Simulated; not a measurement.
# TiSi2: one candidate structure, part 2 of 2

Aim: relax TiSi2 from this start, NbAs2 type (C2, No. 5), and see where it ends.

DFT PBE, scalar-relativistic, plane waves, PAW.

## Step 4: Relaxing cell and atoms

input.yaml reads:

```yaml
crystal:
  lattice:
    - [4.6625226401, -1.5205931306, 0.0]
    - [4.6625226401, 1.5205931306, 0.0]
    - [-2.1906174331, 0.0, 6.2863186396]
  atoms:
    - { symbol: Ti, position: [0.3185722933, 0.3185722933, 0.3483981105] }
    - { symbol: Ti, position: [0.6814277067, 0.6814277067, 0.6516018895] }
    - { symbol: Si, position: [0.6455422822, 0.6455422822, 0.0379783578] }
    - { symbol: Si, position: [0.3544577178, 0.3544577178, 0.9620216422] }
    - { symbol: Si, position: [0.0382863456, 0.0382863456, 0.3210222697] }
    - { symbol: Si, position: [0.9617136544, 0.9617136544, 0.6789777303] }
basis:
  ecutwfc: 420
kpoints:
  mp_grid: { grid: [14, 14, 6] }
hamiltonian:
  xc: pbe
scf:
  occupations: { method: gaussian, width: 0.1 }
output:
  forces: true
  stress: true
  eigenvalues: true
relax:
  adjacent_minimum: "off"
  f_tol: 0.01
  max_steps: 80
  cell: { stress_tol: 0.05 }
```

Command:

```sh
$ dft run input.yaml --threads 1 --pin off --max-ram 2560MiB --backend cpu --events-out ev --progress --plain --runs-dir out
```

What it wrote:

```text
Warning: RAYON_NUM_THREADS=1 ignored (pool sized by the plan → 1); use --threads N
Engine: dft, x86_64-unknown-linux-gnu
Pseudopotentials: kind: paw
Pseudopotential: Ti, paw, valence charge 12, recommended cutoff 420 eV (normal), Ti.paw
Pseudopotential: Si, paw, valence charge 4, recommended cutoff 420 eV (normal), Si.paw
Functional definition: PBE
  parameter kappa = 0.804
  parameter beta = 0.06672455060314922
  exchange = pbe_x(kappa = kappa, mu = beta*pi^2/3)
  correlation = pbe_c(beta = beta)
Crystal: 6 atoms, lattice volume = 89.137 Å³
Basis set: ecut = 420 eV, 1723 PW (Γ), exchange–correlation on 72×72×90 points (8 copies of the dense FFT grid, shifted against one another)
Bands: 26, of which v1, the nominal top of the filled ones, is band 20 counted from 1 (19 counted from 0)
Symmetry: 4 space group operations
Space group: C2/m (ITA 12), of the structure as read, at distance tolerance 4.5e-5 Å
k-points: 324 of 1176
Non-local potential: Ti, projectors of the file, l = 0: 3, l = 1: 2, l = 2: 3, l = 3: 1
Non-local potential: Si, projectors of the file, l = 0: 2, l = 1: 2, l = 2: 2
PAW form: soft (Blöchl's): semilocal exchange-correlation on the pseudo side does not see the compensation charge
PAW one-centre angular grid: Ti, 590 points (default); XC on 64 Gauss nodes
PAW one-centre angular grid: Si, 110 points (default); XC on 64 Gauss nodes
Initial density: superposition of atomic densities (neutral atoms: chi_scale 0, normalization atom), corrected by the library's trained network
Initial wavefunctions: pseudopotential atomic-orbital guess
Functional: x = pbe(κ = 0.804, μ = 0.2195149727645171), c = pbe(β = 0.06672455060314922)
SCF iter   1: F=—  HF=-7544.401595 eV  |F-HF|=—  |Δ(HF+E_count)|=         —  Δρ=4.77e-3  dr2=1.26e-2  ethr=1.77e-3  ⟨swp⟩=5.9  Hψ=41359  notcnv=0
preconditioner: auto → Kerker (q_TF=auto, 2.387 Å⁻¹)  [metal: Δε(μ)=0.002 eV  Ē_g=5.877 eV  σ=0.100 eV  W_gap=0.01  n_scr=20 (ndim 8)  ℏωp=19.3 eV  f_vac=0.000  D(μ)=3.05/eV (n_scr^D=20)]
SCF iter   2: F=—  HF=-7544.401277 eV  |F-HF|=—  |Δ(HF+E_count)|=   3.18e-4  Δρ=2.84e-3  dr2=4.86e-3  ethr=3.16e-5  ⟨swp⟩=1.0  Hψ=11016  notcnv=0
SCF iter   3: F=—  HF=-7544.401250 eV  |F-HF|=—  |Δ(HF+E_count)|=   2.67e-5  Δρ=3.28e-4  dr2=1.17e-4  ethr=1.22e-5  ⟨swp⟩=2.6  Hψ=11523  notcnv=0
SCF iter   4: F=—  HF=-7544.401241 eV  |F-HF|=—  |Δ(HF+E_count)|=   9.52e-6  Δρ=9.91e-5  dr2=7.00e-6  ethr=2.93e-7  ⟨swp⟩=2.2  Hψ=11098  notcnv=0
SCF iter   5: F=—  HF=-7544.401259 eV  |F-HF|=—  |Δ(HF+E_count)|=   1.83e-5  Δρ=2.54e-5  dr2=4.70e-7  ethr=1.75e-8  ⟨swp⟩=2.1  Hψ=13266  notcnv=0
SCF iter   6: F=-7544.401259 eV  HF=-7544.401259 eV  |F-HF|=1.05e-8  |Δ(HF+E_count)|=   4.96e-8  Δρ=5.23e-6  dr2=2.21e-8  ethr=2.50e-10  ⟨swp⟩=7.5  Hψ=35368  notcnv=0
SCF 1 converged in 6 iterations: F = -7544.401259 eV  dr2 = 2.21e-8
relax step   1: F+E_penalty+E_count = -7544.40125882 eV  Δ(F+E_penalty+E_count) = +0.000e0 eV  max|allowed force component| = 3.966e-2 eV/Å  Δτ_max = 0.0000 Å  P = +0.030 GPa  Ω = 89.137 Å³  (6 SCF iters, dr2 threshold 1.00e-7 eV, accepted)
Crystal: 6 atoms, lattice volume = 88.933 Å³
Basis set: ecut = 420 eV, 1721 PW (Γ), exchange–correlation on 72×72×90 points (8 copies of the dense FFT grid, shifted against one another)
Initial density: handed on by an earlier stage of this run
Initial wavefunctions: those handed on with the density
iter 1 solved again at ethr=4.93e-6 eV; its pass at ethr=3.10e-3 eV (dr2=1.97e-3 eV) is discarded
SCF iter   1: F=—  HF=-7544.407551 eV  |F-HF|=—  |Δ(HF+E_count)|=         —  Δρ=1.36e-3  dr2=2.05e-3  ethr=4.93e-6  ⟨swp⟩=2.0  Hψ=45378  notcnv=0
preconditioner: auto → Kerker (q_TF=auto, 2.388 Å⁻¹)  [metal: Δε(μ)=0.008 eV  Ē_g=5.882 eV  σ=0.100 eV  W_gap=0.04  n_scr=20 (ndim 8)  ℏωp=19.3 eV  f_vac=0.000  D(μ)=2.64/eV (n_scr^D=16)]
SCF iter   2: F=—  HF=-7544.407142 eV  |F-HF|=—  |Δ(HF+E_count)|=   4.08e-4  Δρ=8.01e-4  dr2=7.54e-4  ethr=4.93e-6  ⟨swp⟩=1.0  Hψ=8424  notcnv=0
SCF iter   3: F=—  HF=-7544.406907 eV  |F-HF|=—  |Δ(HF+E_count)|=   2.36e-4  Δρ=8.71e-5  dr2=7.24e-6  ethr=1.89e-6  ⟨swp⟩=2.1  Hψ=11275  notcnv=0
SCF iter   4: F=—  HF=-7544.406932 eV  |F-HF|=—  |Δ(HF+E_count)|=   2.54e-5  Δρ=2.22e-5  dr2=3.66e-7  ethr=1.81e-8  ⟨swp⟩=2.0  Hψ=12229  notcnv=0
iter 5 did not close the SCF: its close was put off for the readings that it lacked (scf_convergence_deferred on its scf_iter line)
SCF iter   5: F=-7544.406932 eV  HF=-7544.406932 eV  |F-HF|=3.27e-8  |Δ(HF+E_count)|=   1.16e-9  Δρ=6.35e-6  dr2=3.80e-8  ethr=9.16e-10  ⟨swp⟩=2.9  Hψ=14427  notcnv=0
SCF iter   6: F=-7544.406932 eV  HF=-7544.406932 eV  |F-HF|=4.07e-10  |Δ(HF+E_count)|=   7.45e-9  Δρ=1.17e-6  dr2=1.23e-9  ethr=9.51e-11  ⟨swp⟩=1.5  Hψ=25375  notcnv=0
SCF 2 converged in 6 iterations: F = -7544.406932 eV  dr2 = 1.23e-9
relax step   2: F+E_penalty+E_count = -7544.40693210 eV  Δ(F+E_penalty+E_count) = -5.673e-3 eV  max|allowed force component| = 3.176e-2 eV/Å  Δτ_max = 0.0098 Å  P = +0.095 GPa  Ω = 88.933 Å³  energy of the carried Pulay correction = +3.248e-5 eV  (6 SCF iters, dr2 threshold 6.00e-7 eV, accepted)
Crystal: 6 atoms, lattice volume = 89.002 Å³
iter 1 solved again at ethr=2.83e-6 eV; its pass at ethr=3.10e-3 eV (dr2=1.13e-3 eV) is discarded
SCF iter   1: F=—  HF=-7544.407765 eV  |F-HF|=—  |Δ(HF+E_count)|=         —  Δρ=7.45e-4  dr2=1.17e-3  ethr=2.83e-6  ⟨swp⟩=2.1  Hψ=43850  notcnv=0
preconditioner: auto → Kerker (q_TF=auto, 2.388 Å⁻¹)  [metal: Δε(μ)=0.001 eV  Ē_g=5.880 eV  σ=0.100 eV  W_gap=0.01  n_scr=20 (ndim 8)  ℏωp=19.3 eV  f_vac=0.000  D(μ)=2.58/eV (n_scr^D=16)]
SCF iter   2: F=—  HF=-7544.407635 eV  |F-HF|=—  |Δ(HF+E_count)|=   1.29e-4  Δρ=4.13e-4  dr2=3.57e-4  ethr=2.83e-6  ⟨swp⟩=1.0  Hψ=8425  notcnv=0
SCF iter   3: F=—  HF=-7544.407565 eV  |F-HF|=—  |Δ(HF+E_count)|=   7.05e-5  Δρ=8.06e-5  dr2=1.59e-5  ethr=8.93e-7  ⟨swp⟩=2.2  Hψ=10900  notcnv=0
SCF iter   4: F=—  HF=-7544.407588 eV  |F-HF|=—  |Δ(HF+E_count)|=   2.35e-5  Δρ=2.18e-5  dr2=5.64e-7  ethr=3.98e-8  ⟨swp⟩=2.1  Hψ=10590  notcnv=0
iter 5 did not close the SCF: its close was put off for the readings that it lacked (scf_convergence_deferred on its scf_iter line)
SCF iter   5: F=-7544.407588 eV  HF=-7544.407588 eV  |F-HF|=1.84e-8  |Δ(HF+E_count)|=   8.76e-8  Δρ=6.62e-6  dr2=3.36e-8  ethr=1.41e-9  ⟨swp⟩=2.3  Hψ=12935  notcnv=0
SCF iter   6: F=-7544.407588 eV  HF=-7544.407588 eV  |F-HF|=6.71e-10  |Δ(HF+E_count)|=   7.85e-9  Δρ=1.31e-6  dr2=1.42e-9  ethr=8.40e-11  ⟨swp⟩=1.8  Hψ=25164  notcnv=0
SCF 3 converged in 6 iterations: F = -7544.407588 eV  dr2 = 1.42e-9
relax step   3: F+E_penalty+E_count = -7544.40758796 eV  Δ(F+E_penalty+E_count) = -6.559e-4 eV  max|allowed force component| = 1.889e-2 eV/Å  Δτ_max = 0.0073 Å  P = +0.005 GPa  Ω = 89.002 Å³  energy of the carried Pulay correction = +2.148e-5 eV  (6 SCF iters, dr2 threshold 2.45e-7 eV, accepted)
iter 1 solved again at ethr=5.86e-7 eV; its pass at ethr=3.10e-3 eV (dr2=2.35e-4 eV) is discarded
SCF iter   1: F=—  HF=-7544.407686 eV  |F-HF|=—  |Δ(HF+E_count)|=         —  Δρ=2.76e-4  dr2=2.43e-4  ethr=5.86e-7  ⟨swp⟩=2.6  Hψ=41627  notcnv=0
preconditioner: auto → Kerker (q_TF=auto, 2.388 Å⁻¹)  [metal: Δε(μ)=0.003 eV  Ē_g=5.877 eV  σ=0.100 eV  W_gap=0.02  n_scr=20 (ndim 8)  ℏωp=19.3 eV  f_vac=0.000  D(μ)=2.61/eV (n_scr^D=16)]
SCF iter   2: F=—  HF=-7544.407663 eV  |F-HF|=—  |Δ(HF+E_count)|=   2.31e-5  Δρ=1.61e-4  dr2=8.96e-5  ethr=5.86e-7  ⟨swp⟩=1.0  Hψ=8424  notcnv=0
SCF iter   3: F=—  HF=-7544.407667 eV  |F-HF|=—  |Δ(HF+E_count)|=   4.44e-6  Δρ=2.09e-5  dr2=1.02e-6  ethr=2.24e-7  ⟨swp⟩=2.0  Hψ=10853  notcnv=0
SCF iter   4: F=—  HF=-7544.407662 eV  |F-HF|=—  |Δ(HF+E_count)|=   4.87e-6  Δρ=8.49e-6  dr2=5.77e-8  ethr=2.56e-9  ⟨swp⟩=2.0  Hψ=11782  notcnv=0
iter 5 did not close the SCF: its close was put off for the readings that it lacked (scf_convergence_deferred on its scf_iter line)
SCF iter   5: F=-7544.407662 eV  HF=-7544.407662 eV  |F-HF|=3.30e-9  |Δ(HF+E_count)|=   6.35e-9  Δρ=2.10e-6  dr2=4.44e-9  ethr=1.44e-10  ⟨swp⟩=2.7  Hψ=14239  notcnv=0
SCF iter   6: F=-7544.407662 eV  HF=-7544.407662 eV  |F-HF|=3.82e-11  |Δ(HF+E_count)|=  8.53e-10  Δρ=3.51e-7  dr2=9.06e-11  ethr=1.11e-11  ⟨swp⟩=1.6  Hψ=24969  notcnv=0
SCF 4 converged in 6 iterations: F = -7544.407662 eV  dr2 = 9.06e-11
relax step   4: F+E_penalty+E_count = -7544.40766239 eV  Δ(F+E_penalty+E_count) = -7.443e-5 eV  max|allowed force component| = 6.618e-3 eV/Å  Δτ_max = 0.0026 Å  P = -0.003 GPa  Ω = 89.002 Å³  energy of the carried Pulay correction = +2.151e-5 eV  (6 SCF iters, dr2 threshold 4.97e-8 eV, accepted)
Initial wavefunctions: pseudopotential atomic-orbital guess (no wavefunctions were taken with the density)
iter 1 solved again at ethr=1.85e-7 eV; its pass at ethr=3.10e-3 eV (dr2=7.38e-5 eV) is discarded
SCF iter   1: F=—  HF=-7544.407635 eV  |F-HF|=—  |Δ(HF+E_count)|=         —  Δρ=6.50e-5  dr2=8.78e-8  ethr=1.85e-7  ⟨swp⟩=2.9  Hψ=60506  notcnv=0
preconditioner: auto → Kerker (q_TF=auto, 2.388 Å⁻¹)  [metal: Δε(μ)=0.004 eV  Ē_g=5.877 eV  σ=0.100 eV  W_gap=0.02  n_scr=20 (ndim 8)  ℏωp=19.3 eV  f_vac=0.000  D(μ)=2.60/eV (n_scr^D=16)]
SCF iter   2: F=—  HF=-7544.407666 eV  |F-HF|=—  |Δ(HF+E_count)|=   3.11e-5  Δρ=3.29e-5  dr2=2.25e-8  ethr=2.20e-10  ⟨swp⟩=2.0  Hψ=12363  notcnv=0
SCF iter   3: F=—  HF=-7544.407668 eV  |F-HF|=—  |Δ(HF+E_count)|=   2.19e-6  Δρ=7.36e-7  dr2=1.17e-10  ethr=5.63e-11  ⟨swp⟩=1.0  Hψ=8424  notcnv=0
iter 4 did not close the SCF: its close was put off for the readings that it lacked (scf_convergence_deferred on its scf_iter line)
SCF iter   4: F=-7544.407668 eV  HF=-7544.407668 eV  |F-HF|=1.09e-11  |Δ(HF+E_count)|=  6.17e-10  Δρ=2.18e-7  dr2=1.77e-11  ethr=1.00e-12  ⟨swp⟩=1.3  Hψ=9337  notcnv=0
iter 5 did not close the SCF: its close was put off for the readings that it lacked (scf_convergence_deferred on its scf_iter line)
SCF iter   5: F=-7544.407668 eV  HF=-7544.407668 eV  |F-HF|=0.00e0  |Δ(HF+E_count)|=  1.27e-11  Δρ=6.89e-8  dr2=3.84e-12  ethr=1.00e-12  ⟨swp⟩=1.0  Hψ=8424  notcnv=0
iter 6 did not close the SCF: its close was put off for the readings that it lacked (scf_convergence_deferred on its scf_iter line)
SCF iter   6: F=-7544.407668 eV  HF=-7544.407668 eV  |F-HF|=9.09e-13  |Δ(HF+E_count)|=  9.09e-13  Δρ=8.54e-9  dr2=7.01e-14  ethr=1.00e-12  ⟨swp⟩=1.0  Hψ=8424  notcnv=0
iter 7 did not close the SCF: its close was put off for the readings that it lacked (scf_convergence_deferred on its scf_iter line)
SCF iter   7: F=-7544.407668 eV  HF=-7544.407668 eV  |F-HF|=1.82e-12  |Δ(HF+E_count)|=  9.09e-13  Δρ=1.96e-9  dr2=2.85e-15  ethr=1.00e-12  ⟨swp⟩=1.0  Hψ=8424  notcnv=0
SCF iter   8: F=-7544.407668 eV  HF=-7544.407668 eV  |F-HF|=1.82e-12  |Δ(HF+E_count)|=    0.00e0  Δρ=7.20e-10  dr2=4.29e-16  ethr=1.00e-12  ⟨swp⟩=1.0  Hψ=18159  notcnv=0
SCF 5 converged in 8 iterations: F = -7544.407668 eV  dr2 = 4.29e-16
relax step   5: F+E_penalty+E_count = -7544.40766804 eV  Δ(F+E_penalty+E_count) = -5.645e-6 eV  max|allowed force component| = 6.619e-3 eV/Å  Δτ_max = 0.0000 Å  P = -0.002 GPa  Ω = 89.002 Å³  stress off target by 2.32e-2 GPa  SCF on the basis re-selected at this cell (its energy is not comparable with the rows above)  (8 SCF iters)
basis re-selected at this cell: Δ(F+E_penalty+E_count) = -5.645e-6 eV, ΔP = +0.001 GPa vs the last step (what re-selecting the basis moved, of the pressure what is left beyond the Pulay correction that the steps carried, after the strain that the cell walked since its last selection, with what the two solves' SCF thresholds leave and, on support functions, any second-order correction that the steps lacked; it is no measure of the basis error at this ecutwfc). This SCF's stress stands 2.32e-2 GPa from its target on what of the cell is left free (relax.cell.stress_tol is 5.00e-2 GPa) and its largest allowed force component is 6.62e-3 eV/Å (relax.f_tol is 1.00e-2 eV/Å): within both
SCF converged after 8 iterations
Free energy (F): -7544.407668 eV
Harris-Foulkes:  -7544.407668 eV  (|F-HF|=1.82e-12)
Internal energy: -7544.394648 eV  (E = F + TS)
E sigma→0 (E₀):  -7544.401158 eV
Entropy (-TS):   -0.013020 eV (-2.170 meV/atom)
Fermi energy:    11.803252 eV
--- Per-component energies (eV) ---
  E_band       = -245.003323
  E_kinetic    = 713.576268
  E_local      = -2280.002322  (includes V_loc(G=0)·N_el)
  E_nonlocal   = 116.820523
  E_hartree    = 996.796759
  E_xc         = -421.127044
  E_vxc        = -438.246668  (∫ρ·V_xc dr)
  E_paw        = -4145.118521  (= ΣΔE_a)
  E_vpaw       = -350.744928  (= ΣTr[D̂ρ^β])
  E_aug_tail   = 0.000284  (compensation charges beyond the density's cutoff)
  E_ewald      = -2525.340595
  E_smearing   = -0.013020  (= −TS)
  E_closure    = 0.000000  (closes the sum)
  Σ components = -7544.407668   (vs F -7544.407668, Δ=0.00e0)
--- Forces (eV/Å), atoms counted from 1 ---
  atom   1  Ti     0.00661935    -0.00000000    -0.00581681
  atom   2  Ti    -0.00661935     0.00000000     0.00581681
  atom   3  Si    -0.00350668    -0.00000000     0.00003088
  atom   4  Si     0.00350668     0.00000000    -0.00003088
  atom   5  Si     0.00108977    -0.00000000     0.00130541
  atom   6  Si    -0.00108977     0.00000000    -0.00130541
  max |Σ_I F_I| component: 1.30e-18 eV/Å
--- Stress (GPa, compression-positive) ---
        0.015531       0.000000      -0.015528
        0.000000      -0.014256       0.000000
       -0.015528       0.000000      -0.008308
  P = ⅓ Tr σ = -0.0023 GPa (-0.023 kbar)
--- Band table (eV; the first three rows and the last of 324) ---
  k-point 0: bands = ["-44.5581", "-44.5357", "-20.9460", "-20.9030", "-20.8696", "-20.8053", "-20.6845", "-20.6604", "-0.5769", "3.1164", "3.1804", "5.9648", "6.4333", "7.9737", "8.8371", "10.6103", "10.9414", "11.3017", "12.2311", "12.6892", "13.2984", "13.3218", "13.5352", "14.1825", "14.3483", "14.8140"]
  k-point 1: bands = ["-44.5580", "-44.5357", "-20.9455", "-20.9027", "-20.8701", "-20.8056", "-20.6844", "-20.6604", "-0.4994", "2.2969", "3.9760", "5.9547", "6.4977", "8.1747", "8.9431", "10.1869", "10.8822", "11.1162", "12.2403", "12.7450", "12.8548", "13.4754", "13.7036", "14.1210", "14.1958", "14.9230"]
  k-point 2: bands = ["-44.5580", "-44.5358", "-20.9446", "-20.9018", "-20.8713", "-20.8063", "-20.6844", "-20.6605", "-0.3057", "1.6045", "4.5148", "5.9346", "6.9075", "8.4198", "9.1517", "9.6151", "10.5471", "10.6510", "12.2766", "12.6004", "12.8135", "13.4518", "13.9272", "13.9448", "13.9963", "15.1160"]
  k-point 323: bands = ["-44.5535", "-44.5400", "-20.9521", "-20.9304", "-20.8440", "-20.8052", "-20.6893", "-20.6556", "1.0287", "1.3540", "2.6133", "5.8108", "6.7172", "6.8780", "9.7841", "10.9745", "11.1307", "11.6379", "12.5810", "12.8206", "12.9648", "13.3435", "13.9955", "14.2334", "14.5971", "14.9418"]
--- Relaxed structure (4 steps of the walk, 4 accepted, 1 SCFs on fresh bases) ---
  F+E_penalty+E_count = -7544.40766804 eV   max|allowed force component| = 6.619e-3 eV/Å   (the final SCF, on the basis selected at the relaxed cell)
  cell:  # Å, volume = 89.0022 Å³
    - [4.6834082467298925, -1.5043060176418501, -0.018452327465889547]
    - [4.6834082467298925, 1.5043060176418501, -0.018452327465889547]
    - [-2.2253088644479164, -8.635776922856861e-18, 6.325210721331834]
  atoms:
    - { symbol: Ti, position: [0.3175832465571129, 0.3175832465571129, 0.34818833074652394] }
    - { symbol: Ti, position: [0.6824167534428872, 0.6824167534428872, 0.6518116692534761] }
    - { symbol: Si, position: [0.6443572661046439, 0.6443572661046439, 0.03543713882170412] }
    - { symbol: Si, position: [0.355642733895356, 0.355642733895356, 0.9645628611782958] }
    - { symbol: Si, position: [0.03737011937656262, 0.03737011937656262, 0.3215643830483372] }
    - { symbol: Si, position: [0.9626298806234374, 0.9626298806234374, 0.6784356169516624] }
```

Run time: 56 s. Hardware: 1 thread of AMD EPYC 9R45 (Zen 5), shared host; peak memory 0.91 GiB.

The steps of the relaxation:

| step | E - E(step 1) (eV/cell) | largest force component (eV/Å) | pressure (GPa) | volume (Å³) |
| --- | --- | --- | --- | --- |
| 1 | 0.0000 | 0.0397 | 0.03 | 89.14 |
| 2 | -0.0057 | 0.0318 | 0.09 | 88.93 |
| 3 | -0.0063 | 0.0189 | 0.00 | 89.00 |
| 4 | -0.0064 | 0.0066 | 0.00 | 89.00 |
| 5 | -0.0064 | 0.0066 | 0.00 | 89.00 |

Step 1 is the start. Step 5 repeats the geometry before it on a plane-wave basis chosen anew for that cell, so its energy need not be comparable with the rows above.

Lengths and angles in the start's conventional setting:

|  | before | after | change |
| --- | --- | --- | --- |
| a (Å) | 9.325 | 9.367 | +0.4 % |
| b (Å) | 3.041 | 3.009 | -1.1 % |
| c (Å) | 6.657 | 6.705 | +0.7 % |
| β (°) | 109.21 | 109.61 | +0.4 % |
| volume (Å³/atom) | 14.86 | 14.83 | -0.2 % |
| shortest distance (Å) | 2.560 | 2.570 | +0.4 % |
| space group (0.01 Å) | C2/m | C2/m | same |

Forces and stress were held to the start's 4 operations: a distortion of lower symmetry was not tested.

## Step 5: Changing settings: ecutwfc 800 eV, mixing.algorithm broyden, mixing.beta 0.5

input.yaml reads:

```yaml
crystal:
  lattice:
    - [4.6834082467, -1.5043060176, -0.0184523275]
    - [4.6834082467, 1.5043060176, -0.0184523275]
    - [-2.2253088644, 0.0, 6.3252107213]
  atoms:
    - { symbol: Ti, position: [0.3175832466, 0.3175832466, 0.3481883307] }
    - { symbol: Ti, position: [0.6824167534, 0.6824167534, 0.6518116693] }
    - { symbol: Si, position: [0.6443572661, 0.6443572661, 0.0354371388] }
    - { symbol: Si, position: [0.3556427339, 0.3556427339, 0.9645628612] }
    - { symbol: Si, position: [0.0373701194, 0.0373701194, 0.321564383] }
    - { symbol: Si, position: [0.9626298806, 0.9626298806, 0.678435617] }
basis:
  ecutwfc: "800 eV"
kpoints:
  mp_grid: { grid: [14, 14, 6] }
hamiltonian:
  xc: pbe
scf:
  occupations: { method: gaussian, width: 0.1 }
  mixing: { algorithm: broyden, beta: 0.5 }
output:
  forces: true
  eigenvalues: true
  stress: true
```

Command:

```sh
$ dft run input.yaml --threads 1 --pin off --max-ram 2560MiB --backend cpu --events-out ev --progress --plain --runs-dir out
```

What it wrote, shortened:

```text
Warning: RAYON_NUM_THREADS=1 ignored (pool sized by the plan → 1); use --threads N
[...]
[... 4 set-up lines as earlier in the session ...]
[...]
Crystal: 6 atoms, lattice volume = 89.002 Å³
Basis set: ecut = 800 eV, 4525 PW (Γ), exchange–correlation on 96×96×128 points (8 copies of the dense FFT grid, shifted against one another)
Bands: 26, of which v1, the nominal top of the filled ones, is band 20 counted from 1 (19 counted from 0)
[... 2 set-up lines as earlier in the session ...]
k-points: 324 of 1176
[...]
SCF iter   1: F=—  HF=-7544.413618 eV  |F-HF|=—  |Δ(HF+E_count)|=         —  Δρ=4.98e-3  dr2=1.47e-2  ethr=1.77e-3  ⟨swp⟩=5.9  Hψ=41499  notcnv=0
[...]
Stability not checked: this state was not tested for a lower state beside it, because the mixer in use, unlike msr1, does not test its closes by its own steps (another_mixer; see scf.mixing.algorithm and scf.lower_state_search)
Free energy (F): -7544.412446 eV
[...]
E sigma→0 (E₀):  -7544.405935 eV
Entropy (-TS):   -0.013020 eV (-2.170 meV/atom)
Fermi energy:    11.802988 eV
[...]
--- Forces (eV/Å), atoms counted from 1 ---
  atom   1  Ti     0.00636657    -0.00000000    -0.00561588
  atom   2  Ti    -0.00636657     0.00000000     0.00561588
  atom   3  Si    -0.00331595    -0.00000000     0.00018769
  atom   4  Si     0.00331595     0.00000000    -0.00018769
  atom   5  Si     0.00105958    -0.00000000     0.00165370
  atom   6  Si    -0.00105958     0.00000000    -0.00165370
[...]
--- Stress (GPa, compression-positive) ---
        0.001229       0.000000      -0.016118
        0.000000      -0.027532       0.000000
       -0.016116       0.000000      -0.022951
  P = ⅓ Tr σ = -0.0164 GPa (-0.164 kbar)
--- Band table (eV; the first three rows and the last of 324) ---
[... band rows left out ...]
[...]
```

It took 27 s on 1 thread of AMD EPYC 9R45 (Zen 5), shared host; peak memory 1.5 GiB.

```tsv
run	ending	energy change	pressure (GPa)	gap (eV)	force (eV/Å)	cycles	time
step 4	converged	0	0.0	0.00	0.01	-	56 s
variant	converged	-0.8 meV/atom	0.0	0.00	0.01	7	27 s
```

Changing the cutoff and mixing moves the energy by -0.8 meV/atom. More plane waves (800 against 420 eV) lower the energy, so the reference carries about that much basis error.

## Step 6: Results

What follows sums up all 2 parts. Changes of volume or cell count from the first structure of part 1.

Formation energies count from the elements, computed with the same settings in runs not shown here.

| quantity | value |
| --- | --- |
| cell (conventional) | a = 9.367 Å, b = 3.009 Å, c = 6.705 Å, α = 90.00°, β = 109.61°, γ = 90.00° |
| space group | C2/m (No. 12) |
| volume | 14.83 Å³/atom |
| gap on the mesh | none (metal) |
| formation energy from the elements | -0.305 eV/atom |

What this shows: The structure ended in another space group than at the start: C2 to C2/m. With -0.31 eV/atom it lies under the elements, which doesn't yet make it stable against other compounds of them.
